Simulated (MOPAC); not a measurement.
# CH6GeS (SMILES C[S][GeH3]): PM7

Aim: the adiabatic ionisation energy of CH6GeS at PM7, from 2 runs. 

The calculation is run with MOPAC 23.2.5.

7 further runs of the same task are left out: 7 set aside as unsound or not needed.

## (1) The molecule

CH6GeS has 9 atoms, charge 0, and is taken as a singlet. SMILES: `C[S][GeH3]`. All atoms were displaced at random from a relaxed shape. The run starts from this shape.

Bond lengths: C1–S2 1.815 Å, S2–Ge3 2.202 Å, C1–H4 1.105 Å, C1–H5 1.094 Å, C1–H6 1.078 Å, Ge3–H7 1.547 Å, Ge3–H8 1.523 Å, Ge3–H9 1.526 Å. Some angles: C1–S2–Ge3 98.6°, S2–C1–H4 111.5°, S2–C1–H5 107.9°, S2–C1–H6 112.3°, S2–Ge3–H7 106.4°, S2–Ge3–H8 110.4°, S2–Ge3–H9 110.6°, H4–C1–H5 107.2°, H4–C1–H6 109.1°, H5–C1–H6 108.6°.

## (2) A geometry optimisation at PM7

mol.mop reads:

```
SINGLET DISP EF GNORM=0.01 MULLIK PRECISE CYCLES=300 PM7 AUX(PRECISION=6) THREADS=1
job CH6GeS
C[S][GeH3]
C -0.722729 1 1.043663 1 -0.875627 1
S 1.003703 1 0.490536 1 -0.780215 1
Ge 0.783214 1 -0.998117 1 0.826946 1
H -1.398576 1 0.217106 1 -1.162246 1
H -0.789686 1 1.803145 1 -1.660844 1
H -1.065526 1 1.474825 1 0.051143 1
H 2.190320 1 -1.596540 1 1.063182 1
H -0.177659 1 -2.099681 1 0.401167 1
H 0.262423 1 -0.339333 1 2.100975 1
```

Command:

```console
$ mopac mol.mop
```

mol.out:

```text
MOPAC v23.2.5
PM7 CALCULATION RESULTS
[...]
 *  GNORM      - EXIT WHEN GRADIENT NORM DROPS BELOW 0.010
[...]
           Empirical Formula: C H6 S Ge  =     9 atoms
      MOLECULAR POINT GROUP   :   Cs
[...]
 CYCLE:     1 TIME:   0.004 TIME LEFT:  2.00D  GRAD.:    23.077 HEAT:  12.10454
[...]
 CYCLE:    41 TIME:   0.004 TIME LEFT:  2.00D  GRAD.:     0.007 HEAT:  11.51935
[...]
     SCF FIELD WAS ACHIEVED
[...]
                              SUM =         11.51935 KCAL/MOL = FINAL HEAT OF FORMATION
          TOTAL ENERGY            =       -468.08375 EV
          ELECTRONIC ENERGY       =      -1327.58554 EV
          CORE-CORE REPULSION     =        859.50179 EV
          COSMO AREA              =        122.11 SQUARE ANGSTROMS
          COSMO VOLUME            =        113.07 CUBIC ANGSTROMS
          GRADIENT NORM           =          0.00750          =       0.00250 PER ATOM
          IONIZATION POTENTIAL    =          8.895527 EV
          HOMO LUMO ENERGIES (EV) =         -8.896 -1.411
          NO. OF FILLED LEVELS    =         10
          MOLECULAR WEIGHT        =        122.7084         POINT GROUP:  Cs
[...]
                             CARTESIAN COORDINATES
   1    C       -0.742966256     1.083985536    -0.924166062
   2    S        0.969992670     0.488074554    -0.764190726
   3   Ge        0.805334734    -1.024856224     0.847125811
   4    H       -1.433472848     0.287682858    -1.220142859
   5    H       -0.755045015     1.850255154    -1.712919883
   6    H       -1.109451623     1.546617311    -0.002127003
   7    H        2.201967627    -1.588580730     1.052000522
   8    H       -0.134714548    -2.143226361     0.445711778
   9    H        0.324268570    -0.391617517     2.136783143
           Empirical Formula: C H6 S Ge  =     9 atoms
      MOLECULAR POINT GROUP   :   Cs
[...]
              NET ATOMIC CHARGES AND DIPOLE CONTRIBUTIONS
  ATOM NO.   TYPE          CHARGE      No. of ELECS.   s-Pop       p-Pop       d-Pop
    1          C          -0.466929        4.4669     1.07115     3.39578
    2          S          -0.152490        6.1525     1.91267     4.15788     0.08194
    3         Ge          -0.143841        4.1438     0.99286     3.15098
    4          H           0.163847        0.8362     0.83615
    5          H           0.176163        0.8238     0.82384
    6          H           0.163840        0.8362     0.83616
    7          H           0.099256        0.9007     0.90074
    8          H           0.080063        0.9199     0.91994
    9          H           0.080090        0.9199     0.91991
 DIPOLE           X         Y         Z       TOTAL
 POINT-CHG.    -1.118    -0.804     1.131     1.782
 HYBRID        -0.597     0.058     0.099     0.608
 SUM           -1.715    -0.745     1.230     2.238
[...]
 * JOB ENDED NORMALLY *
[...]
```

Wall time 0.16 s (1 thread of Arm Neoverse N1, shared host).

Steps, from the record of the run:

```
step  energy from the first frame kept (eV)  largest force (eV/Å)
   0                                 0.0000                0.5621
   2                                -0.0109                0.4857
   4                                -0.0165                0.1327
   6                                -0.0189                0.0517
   8                                -0.0210                0.0518
  10                                -0.0224                0.0645
  12                                -0.0238                0.0485
  14                                -0.0247                0.0489
  16                                -0.0252                0.0289
  18                                -0.0253                0.0094
  20                                -0.0254                0.0070
  22                                -0.0254                0.0021
  24                                -0.0254                0.0013
  26                                -0.0254                0.0008
  28                                -0.0254                0.0012
  30                                -0.0254                0.0009
  32                                -0.0254                0.0033
  34                                -0.0254                0.0021
  36                                -0.0254                0.0009
  38                                -0.0254                0.0005
  40                                -0.0254                0.0002
```

After the run. Bond lengths: C1–S2 1.821 Å, S2–Ge3 2.216 Å, C1–H4 1.095 Å, C1–H5 1.100 Å, C1–H6 1.095 Å, Ge3–H7 1.520 Å, Ge3–H8 1.515 Å, Ge3–H9 1.515 Å. Some angles: C1–S2–Ge3 102.6°, S2–C1–H4 112.3°, S2–C1–H5 107.5°, S2–C1–H6 112.3°, S2–Ge3–H7 106.4°, S2–Ge3–H8 110.9°, S2–Ge3–H9 110.9°, H4–C1–H5 107.8°, H4–C1–H6 108.9°, H5–C1–H6 107.8°.

## (3) The doublet cation: a structure relaxation at PM7

ch6ges.mop reads:

```
PM7 CHARGE=1 DOUBLET GNORM=0.05 CYCLES=300 DISP THREADS=1 AUX(PRECISION=6)
CH6GeS, PM7

C     -0.742966 +1     1.083986 +1    -0.924166 +1
S      0.969993 +1     0.488075 +1    -0.764191 +1
Ge     0.805335 +1    -1.024856 +1     0.847126 +1
H     -1.433473 +1     0.287683 +1    -1.220143 +1
H     -0.755045 +1     1.850255 +1    -1.712920 +1
H     -1.109452 +1     1.546617 +1    -0.002127 +1
H      2.201968 +1    -1.588581 +1     1.052001 +1
H     -0.134715 +1    -2.143226 +1     0.445712 +1
H      0.324269 +1    -0.391618 +1     2.136783 +1
```

Command:

```console
$ mopac ch6ges.mop
```

ch6ges.out:

```text
MOPAC v23.2.5
PM7 CALCULATION RESULTS
[...]
 *  GNORM      - EXIT WHEN GRADIENT NORM DROPS BELOW 0.050
[...]
           Empirical Formula: C H6 S Ge  =     9 atoms
      MOLECULAR POINT GROUP   :   Cs
[...]
 CYCLE:     1 TIME:   0.004 TIME LEFT:  2.00D  GRAD.:    49.409 HEAT:  209.2977
[...]
 CYCLE:    24 TIME:   0.004 TIME LEFT:  2.00D  GRAD.:     0.037 HEAT:  207.2907
[...]
     SCF FIELD WAS ACHIEVED
[...]
                              SUM =        207.29065 KCAL/MOL = FINAL HEAT OF FORMATION
          TOTAL ENERGY            =       -459.59414 EV
          ELECTRONIC ENERGY       =      -1317.23752 EV
          CORE-CORE REPULSION     =        857.64338 EV
          COSMO AREA              =        122.60 SQUARE ANGSTROMS
          COSMO VOLUME            =        113.13 CUBIC ANGSTROMS
          GRADIENT NORM           =          0.03684          =       0.01228 PER ATOM
          IONIZATION POTENTIAL    =         15.046816 EV
          ALPHA SOMO LUMO (EV)    =        -15.047 -6.888
          BETA  SOMO LUMO (EV)    =        -15.073 -8.011
          NO. OF ALPHA ELECTRONS  =         10
          NO. OF BETA  ELECTRONS  =          9
          MOLECULAR WEIGHT        =        122.7084         POINT GROUP:  Cs
[...]
                             CARTESIAN COORDINATES
   1    C       -0.708760703     1.114696280    -0.969314023
   2    S        0.911462388     0.506280715    -0.757085502
   3   Ge        0.828126944    -1.066235889     0.882175835
   4    H       -1.467167985     0.355355360    -1.262266549
   5    H       -0.758615633     1.887901570    -1.773437036
   6    H       -1.148447055     1.611226707    -0.075637641
   7    H        2.249881853    -1.579011833     1.011836961
   8    H       -0.121509678    -2.165342546     0.455573387
   9    H        0.358014814    -0.406521119     2.161565871
           Empirical Formula: C H6 S Ge  =     9 atoms
      MOLECULAR POINT GROUP   :   Cs
[...]
              NET ATOMIC CHARGES AND DIPOLE CONTRIBUTIONS
  ATOM NO.   TYPE          CHARGE      No. of ELECS.   s-Pop       p-Pop       d-Pop
    1          C          -0.638671        4.6387     1.07874     3.55993
    2          S           0.528490        5.4715     1.87488     3.46532     0.13132
    3         Ge           0.091721        3.9083     1.04593     2.86235
    4          H           0.233826        0.7662     0.76617
    5          H           0.240175        0.7598     0.75983
    6          H           0.234548        0.7655     0.76545
    7          H           0.110388        0.8896     0.88961
    8          H           0.099479        0.9005     0.90052
    9          H           0.100043        0.9000     0.89996
 DIPOLE           X         Y         Z       TOTAL
 POINT-CHG.    -0.786     1.603    -1.437     2.291
 HYBRID        -0.820     0.400    -0.203     0.934
 SUM           -1.606     2.003    -1.640     3.046
[...]
                    (S**2)  =    0.770044
[...]
 * JOB ENDED NORMALLY *
[...]
```

Run time: 0.12 s. Hardware: 1 thread of Arm Neoverse N1, shared host.

Steps, from the record of the run:

```
step  energy from the first frame kept (eV)  largest force (eV/Å)
   0                                 0.0000                1.6528
   1                                -0.0558                0.5868
   2                                -0.0682                0.4384
   3                                -0.0764                0.2299
   4                                -0.0785                0.1718
   5                                -0.0807                0.1276
   6                                -0.0829                0.0739
   7                                -0.0837                0.0510
   8                                -0.0840                0.0444
   9                                -0.0846                0.0619
  10                                -0.0848                0.0488
  11                                -0.0853                0.0492
  12                                -0.0857                0.0538
  13                                -0.0864                0.0498
  14                                -0.0867                0.0282
  15                                -0.0868                0.0273
  16                                -0.0869                0.0283
  17                                -0.0869                0.0224
  18                                -0.0870                0.0130
  19                                -0.0870                0.0059
  20                                -0.0870                0.0037
  21                                -0.0870                0.0031
  22                                -0.0870                0.0032
  23                                -0.0870                0.0008
```

After the run. Bond lengths: C1–S2 1.744 Å, S2–Ge3 2.273 Å, C1–H4 1.112 Å, C1–H5 1.117 Å, C1–H6 1.113 Å, Ge3–H7 1.517 Å, Ge3–H8 1.514 Å, Ge3–H9 1.514 Å. Some angles: C1–S2–Ge3 107.2°, S2–C1–H4 115.3°, S2–C1–H5 111.8°, S2–C1–H6 115.2°, S2–Ge3–H7 105.1°, S2–Ge3–H8 108.8°, S2–Ge3–H9 108.6°, H4–C1–H5 104.6°, H4–C1–H6 104.3°, H5–C1–H6 104.6°.

## (4) Summary of results

Level: PM7.

```
                                                               quantity           value
                                    run 1, PM7: total energy at the end    -17.20176 Eh
                                              run 1, PM7: dipole moment          2.24 D
                                                run 1, PM7: HOMO energy        -8.90 eV
                                                run 1, PM7: LUMO energy        -1.41 eV
                                              run 1, PM7: HOMO–LUMO gap         7.49 eV
                                          run 1, PM7: dispersion energy    -0.81 kJ/mol
                                          run 1, PM7: heat of formation   11.5 kcal/mol
                                doublet cation: total energy at the end    -16.88977 Eh
                             doublet cation: HOMO energy (over α and β)       -15.05 eV
                             doublet cation: LUMO energy (over α and β)        -8.01 eV
                                      doublet cation: dispersion energy    -0.83 kJ/mol
                                      doublet cation: heat of formation  207.3 kcal/mol
                                                   doublet cation: ⟨S²⟩           0.770
adiabatic ionisation energy (to the doublet cation, no zero-point term)        8.489 eV
```

**Reading.** The adiabatic ionisation energy (to the doublet cation, no zero-point term) is 8.49 eV (196 kcal/mol). The optimisation (run 1, PM7) took 40 steps and changed the energy by -0.025 eV. The optimisation (doublet cation) took 23 steps and changed the energy by -0.087 eV.
